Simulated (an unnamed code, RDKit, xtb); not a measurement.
**C3H9FOSi: ranking a sample of isomers**

A sample of isomers of C3H9FOSi is drawn. Aim: find which of them has the lowest free energy at 298.15 K, then its properties. The sample is small against all isomers, and the most stable one of this formula need not be in it.

The funnel: GFN2-xTB relaxations, single points with a density functional, relaxations at r2SCAN-D4/def2-SVP, harmonic vibrations (at GFN2-xTB), and a last energy at a higher level. All values are calculated.

**1. Drawing up candidates**

Isomers were taken from a list of plausible structures; this is a sample, not all of them. That gives 5 candidates.

| label | SMILES | spin |
| --- | --- | --- |
| c393 | CO[Si@@H](C)CF | singlet |
| c490 | CO[Si](C)(C)F | singlet |
| c591 | CO[C@@H](F)[SiH2]C | singlet |
| c696 | COC[SiH2]CF | singlet |
| c889 | COC[Si@@H](C)F | singlet |

Candidates are built by distance geometry, with a force field where one applies, in up to four conformers (letters a to d).

**2. Cheap relaxation of all starts**

All 18 starts are relaxed the same way. One of them, c889b (taken from a list of positional isomers, embedded by distance geometry and MMFF94), in full:

start.xyz

```xyz
15
c889b
C      1.771593    -1.503853    -1.235608
C      0.482680     0.198925    -0.088169
C     -2.311764    -0.842432     0.761942
F     -1.874649     1.603039    -0.558916
O      1.211674    -1.017907     0.030517
Si    -1.369617     0.094165    -0.534545
H      2.454724    -0.795998    -1.570617
H      0.940958    -1.693827    -1.974843
H      2.226081    -2.429577    -1.007084
H      0.955931     0.817718    -0.828423
H      0.561143     0.678563     0.895815
H     -1.563274    -0.529428    -1.880174
H     -3.368549    -0.844336     0.498268
H     -2.196446    -0.330002     1.723142
H     -1.967817    -1.901009     0.802439
```

Command:

```
xtb start.xyz --gfn 2 --opt
```

Output, shortened:

```text
* xtb version 6.7.1
[...]
          :  # basis functions                  39          :
[...]
          :  # electrons                        38          :
[...]
          :  Hamiltonian                  GFN2-xTB          :
[...]
          :  net charge                          0          :
          :  unpaired electrons                  0          :
[...]
   *** convergence criteria satisfied after 12 iterations ***
[...]
   *** GEOMETRY OPTIMIZATION CONVERGED AFTER 27 ITERATIONS ***
[...]
   *** convergence criteria satisfied after 3 iterations ***
[...]
         ::                     SUMMARY                     ::
         :::::::::::::::::::::::::::::::::::::::::::::::::::::
         :: total energy             -21.580485600333 Eh    ::
         :: gradient norm              0.000299107647 Eh/a0 ::
         :: HOMO-LUMO gap              5.501375995565 eV    ::
         ::.................................................::
         :: SCC energy               -21.771278420149 Eh    ::
         :: -> isotropic ES            0.047243844497 Eh    ::
         :: -> anisotropic ES          0.001286953326 Eh    ::
         :: -> anisotropic XC          0.002583938617 Eh    ::
         :: -> dispersion             -0.008606066212 Eh    ::
         :: repulsion energy           0.190792819815 Eh    ::
         :: add. restraining           0.000000000000 Eh    ::
         :: total charge               0.000000000000 e     ::
         :::::::::::::::::::::::::::::::::::::::::::::::::::::
[...]
        19        2.0000           -0.3820201             -10.3953 (HOMO)
        20                         -0.1798482              -4.8939 (LUMO)
[...]
     #   Z          covCN         q      C6AA      α(0)
     1   6          3.651     0.042    20.180     6.452
     2   6          3.596    -0.024    21.626     6.731
     3   6          3.651    -0.203    24.875     7.164
     4   9          0.705    -0.285    12.168     4.119
     5   8          1.702    -0.328    19.496     5.961
     6  14          3.374     0.550   108.131    20.611
     7   1          0.924     0.026     2.650     2.546
     8   1          0.924     0.019     2.748     2.592
     9   1          0.925     0.056     2.243     2.342
    10   1          0.923     0.013     2.837     2.634
    11   1          0.924     0.051     2.309     2.376
    12   1          0.919    -0.059     4.317     3.249
    13   1          0.925     0.041     2.434     2.440
    14   1          0.925     0.057     2.233     2.337
[...]
     #   Z sym  total        # sym  WBO       # sym  WBO       # sym  WBO
 ---------------------------------------------------------------------------
     1   6      3.959 --     5      1.008     9      0.979     8      0.977
                             7      0.976
     2   6      3.924 --     5      0.992    10      0.977    11      0.973
                             6      0.853
     3   6      3.986 --    15      0.987    13      0.986    14      0.974
                             6      0.929
     4   9      1.167 --     6      1.065
     5   8      2.068 --     1      1.008     2      0.992
     6  14      3.792 --     4      1.065     3      0.929    12      0.881
                             2      0.853
     7   1      0.999 --     1      0.976
     8   1      1.000 --     1      0.977
     9   1      0.997 --     1      0.979
[...]
molecular dipole:
                 x           y           z       tot (Debye)
 q only:       -0.202      -0.531      -0.451
   full:       -0.006      -0.634      -0.403       1.909
molecular quadrupole (traceless):
[...]
          | TOTAL ENERGY              -21.580485600333 Eh   |
          | GRADIENT NORM               0.000299107647 Eh/α |
          | HOMO-LUMO GAP               5.501375995565 eV   |
           -------------------------------------------------
[...]
```

**3. The minima found**

18 of the 18 relaxations converged; 1 ended on a minimum already found. 17 distinct structures remain:

| label | start | SMILES after | spin | energy (kcal/mol) |
| --- | --- | --- | --- | --- |
| c490a | drawn | CO[Si](C)(C)F | singlet | 0.0 |
| c490b | drawn | CO[Si](C)(C)F | singlet | 0.3 |
| c889b | drawn | COC[Si@@H](C)F | singlet | 32.9 |
| c889c | drawn | COC[Si@@H](C)F | singlet | 33.0 |
| c889d | drawn | COC[Si@@H](C)F | singlet | 33.2 |
| c889a | drawn | COC[Si@@H](C)F | singlet | 33.3 |
| c393b | drawn | CO[Si@@H](C)CF | singlet | 40.3 |
| c393c | drawn | CO[Si@@H](C)CF | singlet | 41.5 |
| c393d | drawn | CO[Si@@H](C)CF | singlet | 41.6 |
| c393a | drawn | CO[Si@@H](C)CF | singlet | 41.9 |
| c591a | drawn | CO[C@@H](F)[SiH2]C | singlet | 66.8 |
| c591b | drawn | CO[C@@H](F)[SiH2]C | singlet | 66.8 |
| c591c | drawn | CO[C@@H](F)[SiH2]C | singlet | 67.0 |
| c696b | drawn | COC[SiH2]CF | singlet | 76.3 |
| c696c | drawn | COC[SiH2]CF | singlet | 76.8 |
| c696a | drawn | COC[SiH2]CF | singlet | 77.0 |
| c696d | drawn | COC[SiH2]CF | singlet | 77.2 |

**4. Single points on the low minima**

A choice of the minima (the low ones first, few conformers of a pattern, up to a cap) and the lowest that fell apart get a single point at r2SCAN-D4/def2-SVP on the tight-binding geometry, and one at HF/STO-3G for comparison. The lowest singlets are also tried as triplets at the same geometry (label ending in t). The first, c490a:

input.yaml

```yaml
crystal:
  periodic: [false, false, false]
  atoms:
    - {symbol: C, position_ang: [1.306018, 0.201998, 2.233145]}
    - {symbol: C, position_ang: [-1.416691, 1.329156, 0.141056]}
    - {symbol: C, position_ang: [-0.511203, -1.473260, -1.121103]}
    - {symbol: F, position_ang: [1.101270, 0.888784, -1.000852]}
    - {symbol: O, position_ang: [0.683182, -0.491401, 1.184943]}
    - {symbol: Si, position_ang: [-0.027587, 0.071743, -0.156292]}
    - {symbol: H, position_ang: [1.672763, -0.536837, 2.945115]}
    - {symbol: H, position_ang: [2.143305, 0.793448, 1.858046]}
    - {symbol: H, position_ang: [0.598618, 0.867319, 2.732000]}
    - {symbol: H, position_ang: [-1.037809, 2.221959, 0.632773]}
    - {symbol: H, position_ang: [-1.873486, 1.644706, -0.791690]}
    - {symbol: H, position_ang: [-2.202459, 0.916985, 0.767096]}
    - {symbol: H, position_ang: [-0.927171, -1.202327, -2.085686]}
    - {symbol: H, position_ang: [-1.253238, -2.062217, -0.593588]}
    - {symbol: H, position_ang: [0.350779, -2.108348, -1.297990]}
basis:
  gaussian: {orbitals: def2-SVP}
hamiltonian: {xc: r2scan, dispersion: d4}
scf: {lower_state_search: "off"}
output: {orbitals: {seedname: orbitals}}
```

Command:

```
dft run input.yaml --threads 2 --pin off --max-ram 5220MiB --events-out events.jsonl --progress --plain --runs-dir runs
```

Output, shortened:

```text
Warning: RAYON_NUM_THREADS=2 ignored (pool sized by the plan → 2); use --threads N
Functional definition: r2SCAN
  name "r2SCAN"
[...]
1483 factors; their error is unknown
[...]
mean field -15889.21786483 eV, -583.9179864338 hartree, gradient 7.8e-6 eV, S^2 0.000000; 0 other end points of the search recorded, 0 dependent functions left out
reference -15889.21787603 eV, -583.9179868453 hartree; 29, 29 occupied and 104, 104 virtual orbitals, 1483 factors
Total energy: -15889.29874421 eV, -583.9209586960 hartree
Checks for a lower state left out: stability, starts, cluster_reference, orbital_swaps, neighbouring_geometries, increment
```

It took 2.3 s on 2 threads of Arm Neoverse V2, shared host; peak memory 0.16 GiB.

Relative energies in kcal/mol, each column from its lowest structure that stays in one piece:

| label | SMILES | spin | GFN2-xTB | HF/STO-3G | r2SCAN-D4/def2-SVP |
| --- | --- | --- | --- | --- | --- |
| c490a | CO[Si](C)(C)F | singlet | 0.0 | 0.0 | 0.0 |
| c490b | CO[Si](C)(C)F | singlet | 0.3 | 1.3 | 2.8 |
| c889c | COC[Si@@H](C)F | singlet | 33.0 | 26.7 | 49.0 |
| c889b | COC[Si@@H](C)F | singlet | 32.9 | 27.7 | 49.3 |
| c490at | CO[Si](C)(C)F | triplet | – | – | 182.0 |
| c889ct | COC[Si@@H](C)F | triplet | – | – | 193.8 |


**5. Third filter: density-functional geometries**

3 candidates are relaxed at r2SCAN-D4/def2-SVP (chosen among the lowest in one piece, one conformer a pattern, with other spins of them); 1 did not finish. The first, c490a:

Edit input.yaml of step 4 so:

```diff
@@ -19,5 +19,10 @@
 basis:
-  gaussian: {orbitals: def2-SVP}
-hamiltonian: {xc: r2scan, dispersion: d4}
-scf: {lower_state_search: "off"}
-output: {orbitals: {seedname: orbitals}}
+  gaussian:
+    orbitals: def2-SVP
+hamiltonian:
+  xc: {name: r2SCAN}
+  dispersion: d4
+scf:
+  lower_state_search: "off"
+relax:
+  f_tol: 0.006
```

Command:

```
dft run input.yaml --threads 2 --pin off --max-ram 5220MiB --events-out events.jsonl --progress --plain --runs-dir runs
```

Output, shortened:

```text
Warning: RAYON_NUM_THREADS=2 ignored (pool sized by the plan → 2); use --threads N
[...]
[... 2 set-up lines as earlier in the session ...]
[...]
1483 factors; their error is unknown
[...]
mean field -15889.21786455 eV, -583.9179864236 hartree, gradient 9.4e-6 eV, S^2 0.000000; 0 other end points of the search recorded, 0 dependent functions left out
[...]
reference -15889.21787575 eV, -583.9179868351 hartree; 29, 29 occupied and 104, 104 virtual orbitals, 1483 factors
relax step   1: F+E_penalty+E_count = -15889.29873273 eV  Δ(F+E_penalty+E_count) = +0.000e0 eV  max|allowed force component| = 1.067e0 eV/Å  Δτ_max = 0.0000 Å  (16 SCF iters, accepted)
[...]
relax step   3: F+E_penalty+E_count = -15889.39855686 eV  Δ(F+E_penalty+E_count) = -1.695e-2 eV  max|allowed force component| = 2.065e-1 eV/Å  Δτ_max = 0.0309 Å  (20 SCF iters, accepted)
[...]
Atom 6 at     1.712069    -0.404170     2.981560 Å, force    -0.000846     0.001200    -0.002282 eV/Å
Atom 7 at     2.046978     0.912699     1.821324 Å, force    -0.001682    -0.002033     0.000596 eV/Å
Atom 8 at     0.497392     0.877851     2.722240 Å, force     0.001504    -0.001387    -0.000123 eV/Å
Atom 9 at    -0.938783     2.146479     0.706763 Å, force    -0.000287    -0.000325    -0.000215 eV/Å
Atom 10 at    -1.804742     1.623254    -0.751607 Å, force     0.000452     0.001319     0.000740 eV/Å
Atom 11 at    -2.135175     0.829459     0.808691 Å, force     0.000489     0.000337    -0.000702 eV/Å
Atom 12 at    -0.944710    -1.144086    -2.142898 Å, force    -0.000555    -0.000954     0.000632 eV/Å
Atom 13 at    -1.335448    -2.005852    -0.631044 Å, force    -0.000045     0.000109     0.000172 eV/Å
Atom 14 at     0.297410    -2.131767    -1.329060 Å, force    -0.000228     0.002022     0.001606 eV/Å
Dipole moment:    -0.270697     0.049588     0.184975 e Å
Checks for a lower state left out: stability, starts, cluster_reference, orbital_swaps, neighbouring_geometries, increment
```

It took 32 s on 2 threads of Arm Neoverse V2, shared host; peak memory 0.17 GiB.

Energy change by step (eV): 0.0000, -0.0829, -0.0998, -0.1054, -0.1060, -0.1062, -0.1062, -0.1062, -0.1063, -0.1063.

After the run. Bond lengths: C1–O5 1.410 Å, C2–Si6 1.861 Å, C3–Si6 1.851 Å, F4–Si6 1.637 Å, O5–Si6 1.658 Å, C1–H7 1.101 Å, C1–H8 1.105 Å, C1–H9 1.107 Å, C2–H10 1.102 Å, C2–H11 1.102 Å, C2–H12 1.102 Å, C3–H13 1.101 Å, C3–H14 1.101 Å, C3–H15 1.101 Å. Some angles: C1–O5–Si6 124.6°, C2–Si6–C3 114.9°, C2–Si6–F4 106.2°, C2–Si6–O5 111.9°, C3–Si6–F4 108.9°, C3–Si6–O5 106.9°, F4–Si6–O5 107.7°, O5–C1–H7 108.7°, O5–C1–H8 111.8°, O5–C1–H9 111.9°.

(Continued in part 2 of 2.)
